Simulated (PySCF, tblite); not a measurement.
# C₄H₁₂GeSSe: geometry, infrared bands and NMR shifts

What infrared bands and NMR shifts should C₄H₁₂GeSSe (`C[Se][C](C)(C)[GeH2][SH]`) show?

Computed with tblite 0.8.0 and PySCF 2.14.0, with density-fitted response routines of our own, on a single molecule in the gas phase. Atoms count from 0, in the outputs and in this text.

## (1) The starting structure

19 atoms, charge 0, multiplicity 1; geometry from: force field or distance geometry start.

Bonds of the start (Å): C0–Se1 1.94, Se1–C2 1.98, C2–C3 1.51, C2–C4 1.54, C2–Ge5 1.96, Ge5–S6 2.23, C0–H7 1.10, C0–H8 1.11, C0–H9 1.12, C3–H10 1.11, C3–H11 1.11, C3–H12 1.13, C4–H13 1.10, C4–H14 1.12, C4–H15 1.11, Ge5–H16 1.55, Ge5–H17 1.54, S6–H18 1.41.

## (2) Relaxing the molecule with GFN2-xTB

Job settings and geometry (Å):

```
{"job": {"kind": "relax", "xc": "GFN2-xTB", "basis": "xTB"}, "charge": 0, "multiplicity": 1}
C     -1.609300     1.868100     0.012500
Se    -0.884700     0.841600     1.485500
C      0.031200    -0.557000     0.430700
C      0.547900    -1.606800     1.390200
C     -0.945800    -1.205900    -0.562500
Ge     1.542700     0.212700    -0.541400
S      2.822800     1.409100     0.832300
H     -0.829500     2.110600    -0.729500
H     -2.442400     1.308700    -0.464000
H     -2.026300     2.822600     0.416500
H      1.088400    -2.417000     0.850000
H      1.242600    -1.157900     2.132600
H     -0.297000    -2.075200     1.969600
H     -1.861000    -1.544900    -0.052300
H     -1.231400    -0.483200    -1.369200
H     -0.470900    -2.080500    -1.045600
H      2.392000    -0.942700    -1.124600
H      1.077500     1.093800    -1.719700
H      1.843500     2.413200     0.964100
```

Command:

```console
OMP_NUM_THREADS=1 python probes_run.py task.json out
```

One launch serves the whole session: the jobs run in the order shown.

**Question.** This job is followed by: GFN2-xTB harmonic vibrations, gas phase; GIAO PBE0/pcSseg-1 NMR shielding, non-relativistic, gas phase. What will the session give for the following? strongest single infrared mode (GFN2-xTB); zero-point energy (GFN2-xTB); 13C shifts against TMS (PBE0/pcSseg-1, means over atoms taken as alike); 1H shifts against TMS (PBE0/pcSseg-1, means over atoms taken as alike); 77Se shifts against Me2Se (PBE0/pcSseg-1); 73Ge shifts against GeMe4 (PBE0/pcSseg-1); 33S shifts against CS2 (PBE0/pcSseg-1); surface potential, least and greatest.

As calculated:

| quantity | value |
| --- | --- |
| strongest single infrared mode (GFN2-xTB) | 1921 cm⁻¹, 476 km/mol |
| zero-point energy (GFN2-xTB) | 88.0 kcal/mol |
| 13C shifts against TMS (PBE0/pcSseg-1, means over atoms taken as alike) | 51.2, 28.7, 13.1 ppm |
| 1H shifts against TMS (PBE0/pcSseg-1, means over atoms taken as alike) | 4.79, 1.98, 1.64, 0.99 ppm |
| 77Se shifts against Me2Se (PBE0/pcSseg-1) | 221 ppm |
| 73Ge shifts against GeMe4 (PBE0/pcSseg-1) | -73 ppm |
| 33S shifts against CS2 (PBE0/pcSseg-1) | -299 ppm |
| surface potential, least and greatest | -0.98 V and 0.98 V |

**Reading.** The optimisation took 93 steps and gained 0.263 eV; among the close pairs (by a distance rule), S6–H18 changed most, from 1.409 to 1.329 Å. All 51 modes are real, so the xTB geometry is a minimum. The strongest single mode, at 1921 cm⁻¹, moves mainly H16. Unscaled tight-binding wavenumbers are off by several per cent, some by more. Its intensities can rank the bands wrongly. At PBE0/pcSseg-1: The widest tensor belongs to Se1: span 854 ppm, with a paramagnetic part of -1462 ppm. Spin-orbit coupling is left out, which matters for shieldings and couplings at and beside the heavy atoms.

Wall times with 19 atoms in the input: PBE0/pcSseg-1 NMR shielding in PySCF, 71 s, on one thread of Arm Neoverse V1. The hosts were shared with other jobs.
